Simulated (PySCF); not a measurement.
# C2H5GeSi (SMILES [SiH2]C#[C][GeH3]): U-wB97X/cc-pVDZ

Aim: the vertical ionisation energy of C2H5GeSi at U-wB97X/cc-pVDZ, from 2 runs. 

The results are computed with PySCF 2.14.0.

1 further run of the same task is left out (set aside as unsound or not needed).

## (1) The structure to begin with

C2H5GeSi: 9 atoms, total charge 0, spin state doublet. SMILES: `[SiH2]C#[C][GeH3]`. The shape is that of a PBE0-D4/def2-TZVP optimisation.

Bond lengths: Si1–C2 1.801 Å, C2–C3 1.218 Å, C3–Ge4 1.901 Å, Si1–H5 1.484 Å, Si1–H6 1.484 Å, Ge4–H7 1.533 Å, Ge4–H8 1.533 Å, Ge4–H9 1.533 Å. Some angles: Si1–C2–C3 174.7°, C2–C3–Ge4 179.2°, C2–Si1–H5 111.7°, C2–Si1–H6 111.7°, C3–Ge4–H7 108.6°, C3–Ge4–H8 108.5°, C3–Ge4–H9 108.5°, H5–Si1–H6 112.4°, H7–Ge4–H8 110.3°, H7–Ge4–H9 110.3°.

## (2) A single-point energy at U-wB97X/cc-pVDZ

input.xyz reads:

```xyz
9

Si     0.082100     2.336500    -1.455900
C      0.032400     0.807000    -0.505500
C      0.108500    -0.236500     0.118500
Ge     0.202100    -1.863500     1.097100
H     -0.734500     2.241800    -2.691100
H     -0.281900     3.510600    -0.624700
H      1.629300    -2.414600     0.994600
H     -0.796600    -2.855500     0.490500
H     -0.152800    -1.572100     2.559500
```

job.py reads:

```python
from pyscf import gto, dft

mol = gto.M(
    atom='input.xyz',
    basis='cc-pvdz',
    max_memory=1860,
    verbose=3,
    spin=1,
)

mf = dft.UKS(mol, xc='wb97x')
mf.conv_tol = 1e-10
mf.grids.level = 5
mf.kernel()
if not mf.converged:
    mf = mf.newton().run(mf.mo_coeff, mf.mo_occ)

e_final = mf.e_tot
print('E(%s) = %.9f' % ('WB97X', e_final))
```

Run with:

```
$ OMP_NUM_THREADS=1 python job.py
```

Standard output:

```text
converged SCF energy = -2445.57765515074  <S^2> = 0.76060391  2S+1 = 2.0105759
E(WB97X) = -2445.577655151
```

It took 59 s on 1 thread of Intel Xeon 6975P-C (Granite Rapids), shared host; peak memory 0.53 GiB.

## (3) The singlet cation

run.py reads:

```python
from pyscf import gto, dft

mol = gto.M(
    atom=[
    ('Si', (0.082100, 2.336500, -1.455900)),
    ('C', (0.032400, 0.807000, -0.505500)),
    ('C', (0.108500, -0.236500, 0.118500)),
    ('Ge', (0.202100, -1.863500, 1.097100)),
    ('H', (-0.734500, 2.241800, -2.691100)),
    ('H', (-0.281900, 3.510600, -0.624700)),
    ('H', (1.629300, -2.414600, 0.994600)),
    ('H', (-0.796600, -2.855500, 0.490500)),
    ('H', (-0.152800, -1.572100, 2.559500)),
],
    verbose=3,
    charge=1,
    max_memory=1860,
    basis='cc-pvdz',
)

myscf = dft.RKS(mol)
myscf.xc = 'wb97x'
myscf.conv_tol = 1e-10
myscf.grids.level = 5
myscf.kernel()
if not myscf.converged:
    myscf = myscf.newton().run(myscf.mo_coeff, myscf.mo_occ)

e_tot = myscf.e_tot
print('Final energy', e_tot)
```

Run with:

```
$ OMP_NUM_THREADS=1 python run.py
```

Standard output:

```text
converged SCF energy = -2445.28099694955
Final energy -2445.280996949545
```

Wall time 38 s (1 thread of Intel Xeon 6975P-C (Granite Rapids), shared host); peak memory 0.51 GiB.

## (4) Results

At U-wB97X/cc-pVDZ:

| quantity | value |
| --- | --- |
| doublet C2H5GeSi: total energy | -2445.57766 Eh |
| doublet C2H5GeSi: dipole moment | 0.63 D |
| doublet C2H5GeSi: HOMO energy (highest over α and β) | -8.13 eV |
| doublet C2H5GeSi: LUMO energy (lowest over α and β) | -1.21 eV |
| doublet C2H5GeSi: ⟨S²⟩ | 0.761 |
| singlet cation: total energy | -2445.28100 Eh |
| singlet cation: HOMO energy | -15.38 eV |
| singlet cation: LUMO energy | -7.88 eV |
| singlet cation: HOMO–LUMO gap | 7.51 eV |
| vertical ionisation energy (to the singlet cation) | 8.072 eV |

In words: Removing an electron at fixed nuclei costs 8.07 eV (779 kJ/mol). Only the singlet of the ionised species was computed; a triplet could lie lower.
